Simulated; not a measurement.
# SnGeO2: from a guess to a relaxed structure

Aim: relax a trial structure of SnGeO2 and see where it ends.

Computed with an electronic-structure code (DFT PBE, scalar-relativistic, plane waves, PAW, unless a step's input says otherwise).

1 further run of the same task is left out (it didn't finish).

**1. The system as given**

The structure is tetragonal, space group P4mm (No. 99). Conventional cell: a = 3.720 Å, b = 3.720 Å, c = 4.732 Å, α = 90.00°, β = 90.00°, γ = 90.00°. Around Sn (site symmetry 4mm) lie 4 O at 2.18 Å. Ge (site symmetry 4mm) has 4 O at 2.18 Å as nearest neighbours. O (site symmetry 2mm) is surrounded by 2 Sn at 2.18 Å and 2 Ge at 2.18 Å.

As a file:

```xyz
4
Lattice="3.7201 0.0000 0.0000 0.0000 3.7201 0.0000 0.0000 0.0000 4.7318" Properties=species:S:1:pos:R:3 pbc="T T T"
Sn    0.0000    0.0000    1.1285
Ge    1.8600    1.8600    3.6032
O     0.0000    1.8600    0.0000
O     1.8600    0.0000    0.0000
```

The start is an ordering of an alloy on its end members' structure types: elements ordered on the sites of the SnO type, Ge/Sn on Sn (P4mm, No. 99).

**2. A first look at the guess**

Input file input.yaml:

```yaml
crystal:
  lattice:
    - [3.72005066, 0.0, 0.0]
    - [0.0, 3.72005066, 0.0]
    - [0.0, 0.0, 4.73176345]
  atoms:
    - { symbol: Sn, position: [0.0, 0.0, 0.2385] }
    - { symbol: Ge, position: [0.5, 0.5, 0.7615] }
    - { symbol: O, position: [0.0, 0.5, 0.0] }
    - { symbol: O, position: [0.5, 0.0, 0.0] }
basis:
  ecutwfc: 420
kpoints:
  mp_grid: { grid: [6, 6, 4] }
hamiltonian:
  xc: pbe
scf:
  occupations: { method: gaussian, width: 0.1 }
  lower_state_search: "off"
output:
  forces: true
  stress: true
  eigenvalues: true
```

Launch:

```sh
> dft run input.yaml --threads 1 --pin off --max-ram 2560MiB --backend cpu --events-out ev --progress --plain --runs-dir out
```

The log of the run (excerpt; [...] marks lines left out):

```text
Warning: RAYON_NUM_THREADS=1 ignored (pool sized by the plan → 1); use --threads N
[...]
Pseudopotentials: kind: paw
Pseudopotential: Sn, paw, valence charge 14, recommended cutoff 420 eV (normal), Sn.paw
Pseudopotential: Ge, paw, valence charge 14, recommended cutoff 420 eV (normal), Ge.paw
Pseudopotential: O, paw, valence charge 6, recommended cutoff 420 eV (normal), O.paw
Functional definition: PBE
[...]
Crystal: 4 atoms, lattice volume = 65.482 Å³
Basis set: ecut = 420 eV, 1255 PW (Γ), exchange–correlation on 50×50×64 points (8 copies of the dense FFT grid, shifted against one another)
Bands: 24, of which v1, the nominal top of the filled ones, is band 20 counted from 1 (19 counted from 0)
Symmetry: 8 space group operations
[...]
SCF converged after 7 iterations
Free energy (F): -11453.582350 eV
[...]
E sigma→0 (E₀):  -11453.582350 eV
Entropy (-TS):   -0.000000 eV (-0.000 meV/atom)
Fermi energy:    9.056324 eV
[...]
--- Forces (eV/Å), atoms counted from 1 ---
  atom   1  Sn    -0.00000000     0.00000000     0.53593635
  atom   2  Ge     0.00000000     0.00000000     1.12906234
  atom   3  O      0.00000000     0.00000000    -0.83249082
  atom   4  O      0.00000000     0.00000000    -0.83249082
[...]
--- Stress (GPa, compression-positive) ---
        1.715979       0.000000       0.000000
        0.000000       1.715979       0.000000
        0.000000       0.000000      -0.659227
  P = ⅓ Tr σ = 0.9242 GPa (9.242 kbar)
--- Band table (eV; the first three rows and the last of 30) ---
[... band rows left out ...]
[...]
```

It took 2.1 s on 1 thread of Intel Xeon 6975P-C (Granite Rapids), shared host; peak memory 0.41 GiB.

From the probe: pressure 0.9 GPa, largest force 1.13 eV/Å, gap on this mesh 0.61 eV. A guess like this is first relaxed loosely on the coarse mesh.

(Continued in part 2 of 3.)
